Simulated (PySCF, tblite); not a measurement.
**C₇H₉PSe: infrared bands, NMR shifts, electronic excitations and core binding energies in gas and solvents**

Aim: compute the infrared bands, NMR shifts, electronic excitations and core binding energies of C₇H₉PSe (`C=CC1=CC=C(C)[P@H]1=[Se]`), and see what a dielectric continuum does where one was used.

Programs: tblite 0.8.0 and PySCF 2.14.0, with density-fitted response routines of our own. Each step states its level of theory. These are calculated values for one molecule, in the gas phase or a continuum, unless marked as measured. Atoms count from 0, in the outputs and in this text.

**1. The starting structure**

18 atoms, charge 0, multiplicity 1; geometry from: force field or distance geometry start.

Bonds of the start (Å): C0–C1 1.31, C1–C2 1.45, C2–C3 1.30, C3–C4 1.41, C4–C5 1.32, C5–C6 1.48, C5–P7 1.81, P7–Se8 1.86, P7–C2 1.80, C0–H9 1.07, C0–H10 1.08, C1–H11 1.10, C3–H12 1.12, C4–H13 1.11, C6–H14 1.11, C6–H15 1.12, C6–H16 1.12, P7–H17 1.41.

**2. Geometry optimisation with GFN2-xTB**

What the job is given:

```
{"job": {"kind": "relax", "xc": "GFN2-xTB", "basis": "xTB"}, "charge": 0, "multiplicity": 1}
C      2.846200     1.392700    -0.572400
C      2.463900     0.238700    -0.078500
C      1.069500    -0.144500     0.065300
C      0.618500    -1.272000     0.541900
C     -0.780900    -1.460700     0.602400
C     -1.533000    -0.482000     0.145500
C     -3.005000    -0.348200     0.050700
P     -0.382200     0.817600    -0.380000
Se    -0.159400     2.586300     0.138000
H      2.179900     2.157200    -0.919600
H      3.906400     1.602900    -0.638800
H      3.276900    -0.434700     0.246400
H      1.337300    -2.046700     0.915200
H     -1.255800    -2.386600     0.986900
H     -3.279400     0.609000    -0.443600
H     -3.493300    -0.402900     1.056600
H     -3.376700    -1.219700    -0.544500
H     -0.441600     0.800000    -1.789900
```

Run with:

```bash
OMP_NUM_THREADS=1 python probes_run.py task.json out
```

One launch serves the whole session: the jobs run in the order shown.

The program printed:

```text
step      E/eV     max force
  0    -685.13433   11.030
  1    -686.06281    4.233
  2    -686.31432    2.512
  3    -686.47559    1.158
  4    -686.52852    0.990
  5    -686.58288    0.458
  6    -686.59790    0.433
  7    -686.61521    0.528
  8    -686.63481    0.560
  9    -686.65206    0.428
 10    -686.66278    0.231
 11    -686.66900    0.209
 12    -686.67634    0.318
 13    -686.68416    0.274
 14    -686.68912    0.142
 15    -686.69293    0.129
 16    -686.69687    0.183
 17    -686.70000    0.161
 18    -686.70214    0.094
 19    -686.70369    0.086
 20    -686.70558    0.161
 21    -686.70814    0.203
 22    -686.71048    0.150
 23    -686.71187    0.099
 24    -686.71278    0.069
 25    -686.71365    0.095
 26    -686.71470    0.116
 27    -686.71564    0.081
 28    -686.71618    0.045
 29    -686.71647    0.038
 30    -686.71676    0.054
 31    -686.71714    0.064
 32    -686.71754    0.054
 33    -686.71790    0.042
 34    -686.71823    0.047
 35    -686.71862    0.057
 36    -686.71906    0.054
 37    -686.71948    0.046
 38    -686.71981    0.049
 39    -686.72013    0.050
 40    -686.72048    0.053
 41    -686.72082    0.039
 42    -686.72108    0.033
 43    -686.72125    0.030
 44    -686.72142    0.035
 45    -686.72164    0.039
 46    -686.72188    0.031
 47    -686.72207    0.030
 48    -686.72222    0.025
 49    -686.72234    0.027
 50    -686.72247    0.031
 51    -686.72259    0.027
 52    -686.72268    0.020
 53    -686.72277    0.024
 54    -686.72289    0.029
 55    -686.72304    0.029
 56    -686.72320    0.031
 57    -686.72332    0.027
 58    -686.72342    0.025
 59    -686.72353    0.030
 60    -686.72367    0.029
 61    -686.72384    0.028
 62    -686.72404    0.031
 63    -686.72425    0.030
 64    -686.72445    0.030
 65    -686.72463    0.024
 66    -686.72475    0.028
 67    -686.72486    0.030
 68    -686.72499    0.028
 69    -686.72517    0.034
 70    -686.72543    0.039
 71    -686.72572    0.036
 72    -686.72599    0.031
 73    -686.72624    0.032
 74    -686.72650    0.042
 75    -686.72684    0.047
 76    -686.72724    0.047
 77    -686.72691    0.096
 78    -686.72763    0.034
 79    -686.72773    0.028
 80    -686.72795    0.032
 81    -686.72803    0.032
 82    -686.72819    0.025
 83    -686.72828    0.026
 84    -686.72842    0.030
 85    -686.72861    0.047
 86    -686.72891    0.056
 87    -686.72922    0.054
 88    -686.72955    0.061
 89    -686.72992    0.059
 90    -686.73049    0.091
 91    -686.73062    0.140
 92    -686.73184    0.073
 93    -686.73264    0.059
 94    -686.73351    0.080
 95    -686.73405    0.069
 96    -686.73551    0.076
 97    -686.73615    0.111
 98    -686.73649    0.128
 99    -686.73739    0.085
100    -686.73797    0.061
101    -686.73904    0.049
102    -686.73926    0.042
103    -686.73971    0.046
104    -686.74007    0.064
105    -686.74049    0.062
106    -686.74083    0.040
107    -686.74108    0.052
108    -686.74141    0.052
109    -686.74187    0.064
110    -686.74232    0.045
111    -686.74256    0.043
112    -686.74270    0.025
113    -686.74279    0.025
114    -686.74289    0.027
115    -686.74297    0.028
116    -686.74302    0.014
117    -686.74305    0.012
118    -686.74307    0.010
```

Step by step: (not every step is listed)

```
step  energy from step 0 (eV)  largest force (eV/Å)
   0                   0.0000               11.0304
   1                  -0.9285                4.2326
   2                  -1.1800                2.5123
   3                  -1.3413                1.1579
   4                  -1.3942                0.9900
   5                  -1.4486                0.4583
   6                  -1.4636                0.4332
   7                  -1.4809                0.5276
   8                  -1.5005                0.5598
  18                  -1.5678                0.0940
  28                  -1.5819                0.0447
  38                  -1.5855                0.0493
  48                  -1.5879                0.0253
  58                  -1.5891                0.0247
  68                  -1.5907                0.0278
  78                  -1.5933                0.0342
  88                  -1.5952                0.0612
  98                  -1.6022                0.1282
 108                  -1.6071                0.0520
 113                  -1.6085                0.0255
 114                  -1.6086                0.0267
 115                  -1.6086                0.0275
 116                  -1.6087                0.0140
 117                  -1.6087                0.0117
 118                  -1.6087                0.0099
```

Distances of close pairs at the start and the end, largest changes first:

```
  bond  before (Å)  after (Å)  change (Å)
P7–Se8       1.856      2.080      +0.223
 C2–C3       1.305      1.354      +0.050
C3–H12       1.121      1.079      -0.042
C6–H15       1.119      1.088      -0.032
 C4–C5       1.316      1.346      +0.030
C4–H13       1.109      1.079      -0.030
 C3–C4       1.413      1.443      +0.030
C6–H16       1.119      1.091      -0.027
```

The next job starts from the end point, and lists it.

**3. Harmonic vibrations with GFN2-xTB**

What the job is given:

```
{"job": {"kind": "ir", "xc": "GFN2-xTB", "basis": "xTB"}, "charge": 0, "multiplicity": 1}
C      2.831690     1.318881    -0.738760
C      2.494720     0.209044    -0.087618
C      1.128474    -0.192592     0.099048
C      0.657727    -1.310295     0.701378
C     -0.777566    -1.457204     0.719375
C     -1.471434    -0.475460     0.113215
C     -2.941510    -0.313671    -0.018079
P     -0.301057     0.812876    -0.421452
Se    -0.621899     2.706321     0.377258
H      2.071854     1.970053    -1.148336
H      3.855344     1.621799    -0.870611
H      3.249204    -0.447415     0.327800
H      1.298323    -2.059252     1.141344
H     -1.239733    -2.312801     1.187521
H     -3.214984     0.720020     0.199086
H     -3.473197    -0.977890     0.659997
H     -3.258524    -0.530063    -1.039810
H     -0.296192     0.723965    -1.819677
```

The program printed:

```text
mode    cm-1     km/mol
  1      65.7      0.99
  2      86.7      1.88
  3     100.2      0.15
  4     111.4      1.45
  5     145.9      0.89
  6     165.1      0.75
  7     265.8      1.81
  8     295.1      1.21
  9     346.9      5.30
 10     410.5      9.54
 11     434.2      0.17
 12     494.1     11.53
 13     499.2      4.95
 14     634.2      1.58
 15     642.3      0.37
 16     662.6      6.51
 17     672.6      3.12
 18     745.8     11.84
 19     785.7    114.48
 20     832.6    150.26
 21     870.6      2.82
 22     882.1      9.75
 23     961.4      0.80
 24     988.0      5.64
 25     990.1     23.48
 26    1017.0      3.33
 27    1060.0      2.33
 28    1173.7      5.56
 29    1198.6      1.48
 30    1219.7      0.11
 31    1265.2      2.20
 32    1285.2      0.52
 33    1387.3      2.61
 34    1394.2     16.08
 35    1455.0      8.08
 36    1462.3      8.84
 37    1535.4     12.36
 38    1619.1     13.05
 39    1646.6      0.47
 40    2165.6    271.37
 41    2980.7     11.93
 42    2998.8      6.43
 43    3031.6     16.45
 44    3046.9     12.17
 45    3062.8     42.25
 46    3083.9     22.76
 47    3092.0     39.63
 48    3136.6     24.98
```

Hardware: 1 thread of Arm Neoverse V1, shared host.

Which atoms move in the most intense modes:

```
cm⁻¹  km/mol                         atoms
 786   114.5                      H17 54 %
 833   150.3  H12 43 %, H17 20 %, H13 19 %
 990    23.5             H11 46 %, H9 32 %
2166   271.4                      H17 97 %
3063    42.2             H9 75 %, H11 13 %
3084    22.8            H12 47 %, H13 46 %
3092    39.6            H13 46 %, H12 45 %
3137    25.0                      H10 87 %
```

**4. Relaxing the molecule at PBE0-D3(BJ)/def2-SVP**

What the job is given:

```
{"job": {"xc": "PBE0", "basis": "def2-SVP", "d3": "d3bj", "grid": 1, "shake": 0.01, "kind": "geom"}, "charge": 0, "multiplicity": 1}
C      2.852100     1.293320    -0.734580
C      2.489040     0.204520    -0.089770
C      1.108270    -0.194910     0.090400
C      0.690960    -1.308040     0.697850
C     -0.780380    -1.463880     0.708820
C     -1.475340    -0.470640     0.110830
C     -2.931930    -0.315670    -0.017840
P     -0.285600     0.818330    -0.426500
Se    -0.623730     2.711730     0.396610
H      2.069160     1.967620    -1.138310
H      3.846480     1.618880    -0.861790
H      3.255010    -0.446500     0.334500
H      1.270040    -2.049040     1.131750
H     -1.256420    -2.310040     1.194530
H     -3.219430     0.709260     0.199350
H     -3.473720    -0.963830     0.667470
H     -3.256590    -0.518950    -1.041870
H     -0.305450     0.729810    -1.813850
```

The program printed:

```text
step   0  E = -3013.71349317  max force = 0.057548
step   1  E = -3013.72252803  max force = 0.009903
step   2  E = -3013.72296598  max force = 0.003140
step   3  E = -3013.72311776  max force = 0.003097
step   4  E = -3013.72320743  max force = 0.001635
step   5  E = -3013.72324720  max force = 0.001034
step   6  E = -3013.72325694  max force = 0.000957
step   7  E = -3013.72328441  max force = 0.000418
step   8  E = -3013.72329121  max force = 0.000251
optimisation converged
```

Wall time 3.5 min (1 thread of Arm Neoverse V1, shared host); peak memory 0.91 GiB.

Along the way:

```
step  energy from step 0 (eV)  largest force component (eV/Å)
   0                   0.0000                          2.9592
   1                  -0.2459                          0.5092
   2                  -0.2578                          0.1615
   3                  -0.2619                          0.1593
   4                  -0.2643                          0.0841
   5                  -0.2654                          0.0532
   6                  -0.2657                          0.0492
   7                  -0.2664                          0.0215
   8                  -0.2666                          0.0129
```

Close pairs (by a distance rule), those that changed most:

```
  bond  before (Å)  after (Å)  change (Å)
C3–H12       1.036      1.094      +0.058
C0–H10       1.054      1.092      +0.038
P7–H17       1.390      1.428      +0.037
 C2–P7       1.799      1.831      +0.032
 C0–C1       1.316      1.342      +0.026
 C2–C3       1.335      1.358      +0.023
 C3–C4       1.480      1.462      -0.017
C6–H14       1.086      1.102      +0.016
```

The final coordinates are the input of the step that follows.

```
                         at the end point                value
  point group (found at 0.08 Å tolerance)                   C1
rotational constants (GHz, main isotopes)  1.089, 0.960, 0.540
                        dipole moment (D)                 4.18
```

**5. Shielding tensors: PBE0/pcSseg-1**

What the job is given:

```
{"job": {"kind": "nmr", "xc": "PBE0", "basis": "pcSseg-1"}, "charge": 0, "multiplicity": 1}
C      2.758567     1.203014    -0.725308
C      2.337265     0.067845    -0.146436
C      0.955964    -0.316790     0.040752
C      0.493396    -1.437802     0.651898
C     -0.959584    -1.590846     0.711131
C     -1.682543    -0.612559     0.123164
C     -3.154130    -0.438315     0.048585
P     -0.507673     0.616169    -0.541211
Se    -0.819530     2.622358    -0.027217
H      2.052605     1.956110    -1.088924
H      3.824417     1.418466    -0.825978
H      3.075547    -0.649783     0.231455
H      1.163332    -2.186541     1.084834
H     -1.419246    -2.443945     1.219045
H     -3.431947     0.576919     0.376466
H     -3.673737    -1.172242     0.680840
H     -3.522229    -0.552065    -0.985047
H     -0.496665     0.334253    -1.940604
```

Method: GIAO PBE0/pcSseg-1 NMR shielding, non-relativistic, gas phase.

The program printed:

```text
coarse grid: 72256 points
cycle   1  E = -3013.9263859975  dE =  3.702e-01  |g| = 7.392e-01  |ddm| = 4.377e+00
cycle   2  E = -3013.9016188251  dE =  2.477e-02  |g| = 5.626e-01  |ddm| = 1.817e+00
cycle   3  E = -3013.9663842357  dE = -6.477e-02  |g| = 2.949e-01  |ddm| = 1.522e+00
cycle   4  E = -3013.9907150387  dE = -2.433e-02  |g| = 6.304e-02  |ddm| = 5.757e-01
cycle   5  E = -3013.9914663397  dE = -7.513e-04  |g| = 2.531e-02  |ddm| = 1.029e-01
cycle   6  E = -3013.9916326774  dE = -1.663e-04  |g| = 5.708e-03  |ddm| = 3.067e-02
cycle   7  E = -3013.9916398165  dE = -7.139e-06  |g| = 2.287e-03  |ddm| = 1.150e-02
final grid: 151808 points
cycle   8  E = -3013.9916867739  dE =  3.108e-06  |g| = 4.114e-03  |ddm| = 1.022e-02
cycle   9  E = -3013.9916746109  dE =  1.216e-05  |g| = 7.858e-03  |ddm| = 1.664e-02
cycle  10  E = -3013.9916914449  dE = -1.683e-05  |g| = 5.341e-04  |ddm| = 1.034e-02
cycle  11  E = -3013.9916915273  dE = -8.240e-08  |g| = 1.007e-04  |ddm| = 9.471e-04
cycle  12  E = -3013.9916915292  dE = -1.885e-09  |g| = 1.994e-05  |ddm| = 1.379e-04
cycle  13  E = -3013.9916915293  dE = -1.219e-10  |g| = 5.693e-06  |ddm| = 4.699e-05
converged SCF energy = -3013.9916915293

GIAO shielding tensors (ppm)
atom      isotropic    diamagn.    paramagn.     s11        s22        s33       span
  0 C       54.438     255.811    -201.373    -54.837     54.575    163.575    218.413
  1 C       47.009     249.639    -202.631    -64.079     55.303    149.801    213.880
  2 C       36.479     269.901    -233.422    -45.376     19.742    135.072    180.448
  3 C       42.874     252.572    -209.698    -48.631     44.811    132.443    181.073
  4 C       43.612     252.311    -208.700    -56.580     54.833    132.582    189.162
  5 C       33.956     273.083    -239.128    -58.974     22.909    137.931    196.905
  6 C      168.943     241.824     -72.880    153.327    169.303    184.200     30.873
  7 P      305.185     967.170    -661.985    170.097    299.690    445.769    275.673
  8 Se    2205.140    3001.408    -796.269   2094.025   2154.347   2367.047    273.021
  9 H       24.343      31.590      -7.247     19.802     23.650     29.576      9.773
 10 H       25.611      26.961      -1.350     24.108     24.511     28.213      4.105
 11 H       24.755      30.026      -5.271     22.208     24.678     27.380      5.172
 12 H       24.922      32.578      -7.656     23.073     23.928     27.766      4.693
 13 H       24.794      32.005      -7.210     22.812     23.394     28.177      5.366
 14 H       28.476      27.136       1.340     22.446     30.151     32.830     10.384
 15 H       29.296      26.939       2.357     24.743     27.598     35.547     10.804
 16 H       29.377      26.341       3.037     24.942     27.006     36.184     11.242
 17 H       23.815      28.754      -4.939     19.432     19.967     32.045     12.613
```

It took 56 s on 1 thread of Arm Neoverse V1, shared host; peak memory 1.1 GiB.

Shifts follow as δ = σ(reference) − σ, with reference shieldings (ppm) from runs at the same level and on the same kind of geometry: ¹H TMS 31.27, ¹³C TMS 184.4, ³¹P H3PO4 310.1, ⁷⁷Se Me2Se 1770. The references are single molecules in the gas phase, so shifts against H2O, NH3, PH3, H3PO4 or CFCl3 are not on the usual liquid scales and can be off by tens of ppm. Atoms listed in one row are averaged.

```
        atoms                                                       environment  σ (ppm)  δ (ppm)
           C5                                   fully substituted alkene carbon     34.0    150.5
           C2                                   fully substituted alkene carbon     36.5    147.9
           C3                                                         alkene CH     42.9    141.5
           C4                                                         alkene CH     43.6    140.8
           C1                                                         alkene CH     47.0    137.4
           C0                                              terminal =CH2 carbon     54.4    130.0
           C6                                             allylic methyl carbon    168.9     15.5
          H17  hydrogen on a phosphorus bonded to 2 C, Se, in a 5-membered ring    23.81     7.45
           H9                                hydrogen on a terminal =CH2 carbon    24.34     6.92
          H11                                          hydrogen on an alkene CH    24.76     6.51
          H13                                          hydrogen on an alkene CH    24.79     6.47
          H12                                          hydrogen on an alkene CH    24.92     6.34
          H10                                hydrogen on a terminal =CH2 carbon    25.61     5.66
H14, H15, H16                              hydrogen on an allylic methyl carbon    29.05     2.22
           P7             phosphorus bonded to 2 C, Se, H, in a 5-membered ring    305.2      4.9
          Se8                                              selenium bonded to P     2205     -435
```

The run also stored atomic charges by several schemes (e):

```
atoms  Mulliken    IAO  Hirshfeld  ESP fit
   C0     -0.15  -0.29      -0.09    -0.22
   C1     -0.12  -0.14      -0.05    -0.31
   C2     -0.44  -0.22      -0.05     0.21
   C3     -0.03  -0.14      -0.04    -0.26
   C4      0.04  -0.15      -0.05    -0.13
   C5     -0.59  -0.20      -0.03     0.15
   C6     -0.13  -0.42      -0.11    -0.54
   P7      0.72   0.85       0.29    -0.16
  Se8     -0.41  -0.52      -0.28    -0.22
```

Mayer bond orders: C0–C1 1.89, C1–C2 1.11, C2–C3 1.69, C3–C4 1.10, C4–C5 1.73, C5–C6 1.08, C5–P7 0.84, P7–Se8 1.62, P7–C2 0.80.

Ring of atoms C2, C3, C4, C5, P7: NICS(0) -0.5, NICS(1) -2.8, NICS(1)zz 0.8 ppm (means of both faces).

(Continued in part 2 of 3.)
